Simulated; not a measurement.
Below is the output of a Python script on the Python package of the program (0.2.0) that makes a ladder of methods at one geometry of C₂H₆BClS, SMILES CCSBCl. Write a script that gives it. Level of theory (for the species named): BLYP, cc-pVDZ basis, multiplicity 1. The script varies functional: blyp, hse06, r2scan, hf, revpbe.

```xyz
11

C     0.3784   -0.8201    1.1794
C     0.5119    0.5940    0.5298
S     0.9705    0.4454   -1.2379
B    -0.6658    0.1353   -1.8813
Cl   -1.8076    1.5320   -2.3957
H     0.0925   -0.6395    2.2443
H     1.2893   -1.3684    1.0751
H    -0.4664   -1.3034    0.6735
H     1.3312    1.1485    1.1099
H    -0.4109    1.1996    0.6590
H    -1.1578   -0.9806   -1.9354
```

```console
$ python c2h6bcls.py
functional    E (Ha)        dipole (D)   HOMO (eV)  LUMO (eV)
blyp          -963.017570     2.019      -5.394     -2.978
hse06         -962.657594     2.249      -6.458     -2.696
r2scan        -962.978085     2.282      -5.917     -2.987
hf            -960.985643     2.493      -9.677      1.416
revpbe        -962.912766     2.115      -5.573     -3.112
```

One script that gives this output:

`c2h6bcls.py`
```python
"""C2H6BClS at several levels of theory."""

from pathlib import Path

import dft as az
from ase import Atoms
import numpy as np

BASIS = "cc-pVDZ"


def main() -> None:
    atoms = Atoms(["C", "C", "S", "B", "Cl", "H", "H", "H", "H", "H", "H"], positions=[
        [0.3784, -0.8201, 1.1794],
        [0.5119, 0.594, 0.5298],
        [0.9705, 0.4454, -1.2379],
        [-0.6658, 0.1353, -1.8813],
        [-1.8076, 1.532, -2.3957],
        [0.0925, -0.6395, 2.2443],
        [1.2893, -1.3684, 1.0751],
        [-0.4664, -1.3034, 0.6735],
        [1.3312, 1.1485, 1.1099],
        [-0.4109, 1.1996, 0.659],
        [-1.1578, -0.9806, -1.9354],
    ])
    molecule = az.Crystal.molecule_from_ase(atoms)

    calc = (
        molecule.calculation()
        .basis(gaussian=BASIS)
        .accuracy("high")
    )

    print("functional    E (Ha)        dipole (D)   HOMO (eV)  LUMO (eV)")
    for name in ["blyp", "hse06", "r2scan", "hf", "revpbe"]:
        r = calc.functional(name).forces().orbitals().run(threads=1, pin="off", runs_dir="runs").report
        lines = Path(r["orbitals_path"]).read_text().splitlines()
        field_of = lambda key: [line.split("=")[1].strip() for line in lines if line.startswith(key)]
        orbitals = [(27.211386 * float(e), s, float(n)) for e, s, n in zip(field_of("Ene="), field_of("Spin="), field_of("Occup="))]
        homo = max(e for e, _, n in orbitals if n > 0.5)
        lumo = min(e for e, _, n in orbitals if n < 0.5)
        dipole = 4.803205 * np.linalg.norm(r["charge_distribution"]["dipole_moment_e_ang"])
        print(f"{name:10s} {r['free_energy_ev'] / 27.211386246:14.6f} {dipole:9.3f} {homo:11.3f} {lumo:10.3f}")


if __name__ == "__main__":
    main()
```

What to keep in mind:
- The settings weren't tested for convergence.
- The geometry is a force-field or estimated start, not a minimum of this method, and the basis set is short of its limit. A lower total doesn't mark the better method: functionals have no common bound, and MP2 and coupled cluster aren't variational.
- Levels such as HOMO and LUMO are orbital energies: with these approximate functionals they aren't the ionisation energy and electron affinity, and their gap isn't the fundamental gap.
- For Al to Cl the sets with a tight d function, cc-pV(X+d)Z, are usual.
- hse06 follows the composition of plane-wave codes, whose totals differ by tens of mHa, up to about 0.1 Ha, from the form usual in Gaussian-basis programs (wpbeh).
- Hardware and time: 88 s on 1 thread of Arm Neoverse V1, on a shared host, peak memory 0.55 GiB.
